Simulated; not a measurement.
# B: one candidate structure

Aim: relax B from this start, samarium (9R) type (R-3m, No. 166), and see where it ends.

Method: DFT r2SCAN, scalar-relativistic, plane waves, PAW.

## (1) The system as given

It takes space group R-3m (No. 166, trigonal). Conventional cell: a = 2.266 Å, b = 2.266 Å, c = 16.425 Å, α = 90.00°, β = 90.00°, γ = 120.00°. B (site symmetry -3m) has 12 B at 2.25 to 2.27 Å as nearest neighbours. B (site symmetry 3m) is surrounded by 12 B at 2.25 to 2.27 Å.

Structure file:

```cif
data_structure
_symmetry_space_group_name_H-M 'R-3m:H'
_symmetry_Int_Tables_number 166
_cell_length_a 2.2656
_cell_length_b 2.2656
_cell_length_c 16.4246
_cell_angle_alpha 90.000
_cell_angle_beta 90.000
_cell_angle_gamma 120.000
_cell_volume 73.01
loop_
_atom_site_label
_atom_site_type_symbol
_atom_site_symmetry_multiplicity
_atom_site_Wyckoff_symbol
_atom_site_fract_x
_atom_site_fract_y
_atom_site_fract_z
_atom_site_occupancy
B1 B 3 a 0.00000 0.00000 0.00000 1
B2 B 6 c 0.00000 0.00000 0.22222 1
```

## (2) Probe: one point at the start

The input, input.yaml:

```yaml
crystal:
  lattice:
    - [1.1328233616, 0.6540358727, 5.4748642246]
    - [-1.1328233616, 0.6540358727, 5.4748642246]
    - [0.0, -1.3080717455, 5.4748642246]
  atoms:
    - { symbol: B, position: [0.0, 0.0, 0.0] }
    - { symbol: B, position: [0.22222, 0.22222, 0.22222] }
    - { symbol: B, position: [0.77778, 0.77778, 0.77778] }
basis:
  ecutwfc: 500
kpoints:
  mp_grid: { grid: [9, 9, 9] }
hamiltonian:
  xc: r2scan
scf:
  occupations: { method: gaussian, width: 0.1 }
  lower_state_search: "off"
output:
  forces: true
  stress: true
  eigenvalues: true
```

Standard output, shortened:

```text
Warning: RAYON_NUM_THREADS=1 ignored (pool sized by the plan → 1); use --threads N
[...]
Pseudopotentials: kind: paw
Pseudopotential: B, paw, valence charge 3, recommended cutoff 500 eV (meta_gga), B.paw
Functional definition: r2SCAN
[...]
Crystal: 3 atoms, lattice volume = 24.338 Å³
Basis set: ecut = 500 eV, 595 PW (Γ), FFT grids on a1−a3, a2−a3, a3, exchange–correlation on 72×72×180 points (64 copies of the dense FFT grid, shifted against one another)
Bands: 9, of which v1, the nominal top of the filled ones, is band 5 counted from 1 (4 counted from 0)
Symmetry: 12 space group operations
Space group: R-3m (ITA 166), of the structure as read, at distance tolerance 2.9e-5 Å
k-points: 85 of 729
[...]
SCF converged after 7 iterations
Free energy (F): -463.673302 eV
[...]
E sigma→0 (E₀):  -463.671309 eV
Entropy (-TS):   -0.003985 eV (-1.328 meV/atom)
Fermi energy:    9.699125 eV
[...]
--- Forces (eV/Å), atoms counted from 1 ---
  atom   1  B      0.00000000     0.00000000    -0.00000000
  atom   2  B      0.00000000    -0.00000000     0.38892247
  atom   3  B      0.00000000     0.00000000    -0.38892247
[...]
--- Stress (GPa, compression-positive) ---
      -41.998203       0.000000      -0.000000
        0.000000     -41.998203       0.000000
        0.000000       0.000000     -44.805391
  P = ⅓ Tr σ = -42.9339 GPa (-429.339 kbar)
--- Band table (eV; the first three rows and the last of 85) ---
  k-point 0: bands = ["-6.9059", "-2.4597", "-2.4576", "10.8330", "10.8386", "20.9207", "20.9207", "20.9284", "20.9284"]
[...]
```

It took 2.9 s on 1 thread of an x86-64 CPU, shared host; peak memory 0.4 GiB.

The probe gives pressure -42.9 GPa, largest force 0.39 eV/Å, gap on this mesh none (metal). Stress or forces are large, so a loose relaxation on a coarse mesh comes first.

(Part 1 of 4 ends here.)
